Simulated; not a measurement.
**CuF2, rutile type: from the start to rest**

Aim: in CuF2, rutile type, a structure type of another compound, with these elements put in, relax cell and atoms at 5 GPa, then read levels, charges and fields where it ends.

Computed, not measured: unnamed code, DFT, r2SCAN, with U_eff = 6.62 eV on Cu d, collinear spin, plane waves, PAW.

### 1 The cell

Symmetry: P4_2/mnm, No. 136, tetragonal system. The conventional cell has a = 4.803 Å, b = 4.803 Å, c = 3.157 Å, α = 90.00°, β = 90.00°, γ = 90.00°. Cu (site symmetry mmm) has 6 F at 2.06 to 2.07 Å as nearest neighbours. F (site symmetry m2m) is surrounded by 3 Cu at 2.06 to 2.07 Å.

The coordinates stand in the input below.

The first density is read from a saved solution for the starting cell.

### 2 The relaxation

Input file input.yaml:

```yaml
crystal:
  lattice:
    - [4.80297105, 0.0, 0.0]
    - [0.0, 4.80297105, 0.0]
    - [0.0, 0.0, 3.15724107]
  atoms:
    - { symbol: Cu, position: [0.0, 0.0, 0.0], spin: 1.0 }
    - { symbol: Cu, position: [0.5, 0.5, 0.5], spin: -1.0 }
    - { symbol: F, position: [0.304, 0.304, 0.0] }
    - { symbol: F, position: [0.696, 0.696, 0.0] }
    - { symbol: F, position: [0.804, 0.196, 0.5] }
    - { symbol: F, position: [0.196, 0.804, 0.5] }
kpoints:
  mp_grid: { grid: [5, 5, 7], shift: [0, 0, 0] }
magnetization:
  spin_polarized: true
scf:
  occupations: { method: gaussian, width: 0.0126 }
  lower_state_search: "off"
hamiltonian:
  pseudopotentials: { kind: paw }
  xc: r2scan
  hubbard:
    projectors: all-electron-ortho-atomic
    sites: [{ species: Cu, l: d, u_eff: 6.62 }]
basis:
  ecutwfc: 500
  fft_grid_basis: typed
relax:
  max_steps: 40
  cell: { p_target: 5.0 }
output:
  forces: true
  stress: true
  eigenvalues: true
  bader: true
  populations: true
  elf: true
  write_potential: true
  volumetric_format: npy
  dos:
    e_range: [-12, 8]
    de: 0.05
    projected: { site_lists: { Cu: [Cu], F: [F] } }
checkpoint:
  read: saved_state
```

Launch:

```
> dft run input.yaml --threads 2 --pin off --max-ram 4096MiB --backend cpu --events-out ev --progress --plain --runs-dir out
```

**Question.** What will these runs give? Wanted: moves; largest move; cell; volume; pressure at the end; gap; least direct gap; Bader charges; net moment.

The runs gave:

| quantity | value |
| --- | --- |
| moves | 6 |
| largest move | 0.05 Å (F) |
| space group (0.01 Å), before / after | P4_2/mnm / P4_2/mnm |
| cell | a = 4.470 Å, b = 4.470 Å, c = 3.241 Å, α = 90.00°, β = 90.00°, γ = 90.00° |
| volume | 10.79 Å³/atom (-11.1 %) |
| pressure at the end | 5.02 GPa |
| gap (mesh) | 4.32 eV, indirect |
| least direct gap | 4.35 eV |
| Bader charges | Cu +1.51, F -0.75 e |
| net moment | 0.00 μB per cell |
| largest moment | 0.87 μB on Cu (Bader basin) |

**Reading.** The volume shrank by 11.1 %, and the largest move of an atom is 0.05 Å apart from the change of the cell. The shape changed more than that tells: the edges moved by -7, -7, +3 %. With 8 symmetry operations imposed, the end may be a saddle point towards distortions that break them. There is a gap of 4.32 eV, with the least direct gap at 4.35 eV; within 0.7 eV of the edges the states project mainly on F p (69 %) and Cu d (29 %) below and Cu d (83 %) and F p (12 %) above. The moments, up to 0.87 μB on Cu, are compensated: the net moment is 0.00 μB per cell against 1.92 μB of absolute spin density. Cu loses most charge (+1.51 e on average) and F gains most (-0.75 e).

Keep in mind: one start, so the state may not be the lowest.

Time and hardware: the run behind this (6 atoms in its input) took 4.3 min (wall time) on 2 threads of Intel Xeon Platinum 8259CL (Skylake/Cascade Lake), with a peak memory of 0.81 GiB. The host was shared, and the program was a development build.
